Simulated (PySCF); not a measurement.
# Si2H5Br (SMILES [SiH3][SiH2]Br) at NEVPT2(2,4)/6-31G(d) (spherical functions)

What is the vertical ionisation energy of Si2H5Br at NEVPT2(2,4)/6-31G* (spherical functions)? 

The results are computed with PySCF 2.14.0.

1 further run of the same task is left out (set aside as unsound or not needed).

### Step 1. The structure to begin with

Si2H5Br has 8 atoms, charge 0, and is taken as a singlet. As SMILES, `[SiH3][SiH2]Br`. The coordinates come from a PBE0-D4/def2-TZVP relaxation.

Bond lengths: Si1–Si2 2.336 Å, Si2–Br3 2.231 Å, Si1–H4 1.488 Å, Si1–H5 1.486 Å, Si1–H6 1.485 Å, Si2–H7 1.485 Å, Si2–H8 1.485 Å. Some angles: Si1–Si2–Br3 108.3°, Si1–Si2–H7 112.2°, Si1–Si2–H8 112.1°, Br3–Si2–H7 107.6°, Br3–Si2–H8 107.6°, Si2–Si1–H4 109.7°, Si2–Si1–H5 109.3°, Si2–Si1–H6 109.4°, H7–Si2–H8 109.0°, H4–Si1–H5 109.4°.

### Step 2. The energy at NEVPT2(2,4)/6-31G(d) (spherical functions)

job.py

```python
import numpy
from pyscf import gto, scf, mp, mcscf, mrpt

mol = gto.M(
    atom='''
Si  -0.690000   0.902700  -0.398400
Si   0.515800  -0.969400   0.308800
Br   2.500800  -0.280200   1.059200
H   -2.023500   0.479600  -0.905700
H    0.056200   1.586200  -1.486000
H   -0.870900   1.834000   0.744600
H   -0.159800  -1.684200   1.420900
H    0.763500  -1.925900  -0.799300
''',
    max_memory=1860,
    verbose=3,
    charge=0,
    basis='6-31g*',
)

myscf = mol.RHF()
myscf.conv_tol = 1e-10
myscf.kernel()
if not myscf.converged:
    myscf = myscf.newton().run(myscf.mo_coeff, myscf.mo_occ)

pt = mp.MP2(scf.addons.convert_to_uhf(myscf)).run()
noons, natorbs = mcscf.addons.make_natural_orbitals(pt)
print('natural occupations', numpy.round(noons[:40], 4))
cas = mcscf.CASSCF(myscf, 4, 2)
cas.fix_spin_(ss=0.0)
cas.natorb = True
cas.kernel(natorbs)
e_pt2 = mrpt.NEVPT(cas).kernel()
energy = cas.e_tot + e_pt2
print('E = %.10f Eh' % energy)
```

Command:

```bash
$ OMP_NUM_THREADS=1 python job.py
```

Log:

```text
converged SCF energy = -3152.87887660134
E(UMP2) = -3153.32956264361  E_corr = -0.450686042276543
E(SCS-UMP2) = -3153.31376965699  E_corr = -0.434893055648651
natural occupations [2.     2.     2.     2.     2.     2.     2.     1.9999 1.9999 1.9997
 1.9997 1.9997 1.9997 1.9997 1.9996 1.9996 1.9995 1.9995 1.9994 1.9958
 1.9958 1.9958 1.9958 1.9958 1.9885 1.9838 1.9802 1.9781 1.9779 1.9776
 1.9684 1.9675 1.9651 1.9593 0.0273 0.0195 0.0195 0.0157 0.0145 0.0145]
CASSCF energy = -3152.89361262662
CASCI E = -3152.89361262662  E(CI) = -1.49273717710867  S^2 = 0.0000000
Sr    (-1)',   E = -0.00000000003872
Si    (+1)',   E = -0.01298052202922
Sijrs (0)  ,   E = -0.31859644406154
Sijr  (+1) ,   E = -0.04512292347683
Srsi  (-1) ,   E = -0.01499664009972
Srs   (-2) ,   E = -0.00186725694076
Sij   (+2) ,   E = -0.01171391342597
Sir   (0)' ,   E = -0.03205887210896
Nevpt2 Energy = -0.437336572181721
E = -3153.3309491988 Eh
```

Run time: 13 s. Hardware: 1 thread of Arm Neoverse V1, shared host; peak memory 0.27 GiB.

### Step 3. The doublet cation, same level

calc.py

```python
import numpy
from pyscf import gto, scf, mp, mcscf, mrpt

mol = gto.Mole()
mol.atom = [
    ('Si', (-0.690000, 0.902700, -0.398400)),
    ('Si', (0.515800, -0.969400, 0.308800)),
    ('Br', (2.500800, -0.280200, 1.059200)),
    ('H', (-2.023500, 0.479600, -0.905700)),
    ('H', (0.056200, 1.586200, -1.486000)),
    ('H', (-0.870900, 1.834000, 0.744600)),
    ('H', (-0.159800, -1.684200, 1.420900)),
    ('H', (0.763500, -1.925900, -0.799300)),
]
mol.spin = 1
mol.charge = 1
mol.max_memory = 1860
mol.verbose = 3
mol.basis = '6-31g*'
mol.build()

myscf = mol.ROHF()
myscf.conv_tol = 1e-10
myscf.kernel()
if not myscf.converged:
    myscf = myscf.newton().run(myscf.mo_coeff, myscf.mo_occ)

pt = mp.MP2(scf.addons.convert_to_uhf(myscf)).run()
noons, natorbs = mcscf.addons.make_natural_orbitals(pt)
print('natural occupations', numpy.round(noons[:40], 4))
cas = mcscf.CASSCF(myscf, 4, 1)
cas.fix_spin_(ss=0.75)
cas.natorb = True
cas.kernel(natorbs)
e_pt2 = mrpt.NEVPT(cas).kernel()
e_final = cas.e_tot + e_pt2
print(f'total energy: {e_final:.8f} hartree')
```

Command:

```bash
$ OMP_NUM_THREADS=1 python calc.py
```

Log:

```text
converged SCF energy = -3152.51019195267
E(UMP2) = -3152.96101569812  E_corr = -0.450823745456385
E(SCS-UMP2) = -3152.94462765308  E_corr = -0.434435700412985
natural occupations [2.     2.     2.     2.     2.     2.     2.     1.9999 1.9999 1.9997
 1.9997 1.9997 1.9997 1.9996 1.9996 1.9996 1.9996 1.9995 1.9994 1.9958
 1.9958 1.9958 1.9958 1.9958 1.9871 1.981  1.9774 1.9764 1.976  1.9755
 1.9664 1.9561 1.9524 1.0066 0.0315 0.0203 0.0195 0.0151 0.0144 0.0136]

WARN: Active orbitals [1 2 3] (occs = [ 3.65846183e-21 -1.03197761e-25 -1.49568553e-21]) are canonicalized with external orbitals

CASSCF energy = -3152.51019209013
CASCI E = -3152.51019209013  E(CI) = -0.658112722761416  S^2 = 0.7500000

WARN: Active orbitals [1 2 3] (occs = [ 5.84089477e-36  1.69913948e-52 -1.84705294e-57]) are canonicalized with external orbitals

Sr    (-1)',   E = -0.00000000614879
Si    (+1)',   E = -0.00187405690262
Sijrs (0)  ,   E = -0.34343575461916
Sijr  (+1) ,   E = -0.06139894181898
Srsi  (-1) ,   E = -0.02021448133370
Srs   (-2) ,   E = -0.00000000000000
Sij   (+2) ,   E = -0.01131918051524
Sir   (0)' ,   E = -0.01482435830816
Nevpt2 Energy = -0.453066779646643
total energy: -3152.96325887 hartree
```

It took 9.6 s on 1 thread of Arm Neoverse V1, shared host; peak memory 0.3 GiB.

### Step 4. What came out

At NEVPT2(2,4)/6-31G* (spherical functions):

| quantity | value |
| --- | --- |
| singlet Si2H5Br: total energy | -3153.33095 Eh |
| singlet Si2H5Br: dipole moment (Hartree–Fock density) | 2.08 D |
| singlet Si2H5Br: HOMO energy (Hartree–Fock orbitals) | -10.68 eV |
| singlet Si2H5Br: LUMO energy (Hartree–Fock orbitals) | 2.58 eV |
| singlet Si2H5Br: HOMO–LUMO gap (Hartree–Fock orbitals) | 13.26 eV |
| doublet cation: total energy | -3152.96326 Eh |
| vertical ionisation energy (to the doublet cation) | 10.005 eV |

In words: Removing an electron at fixed nuclei costs 10.01 eV (965 kJ/mol).
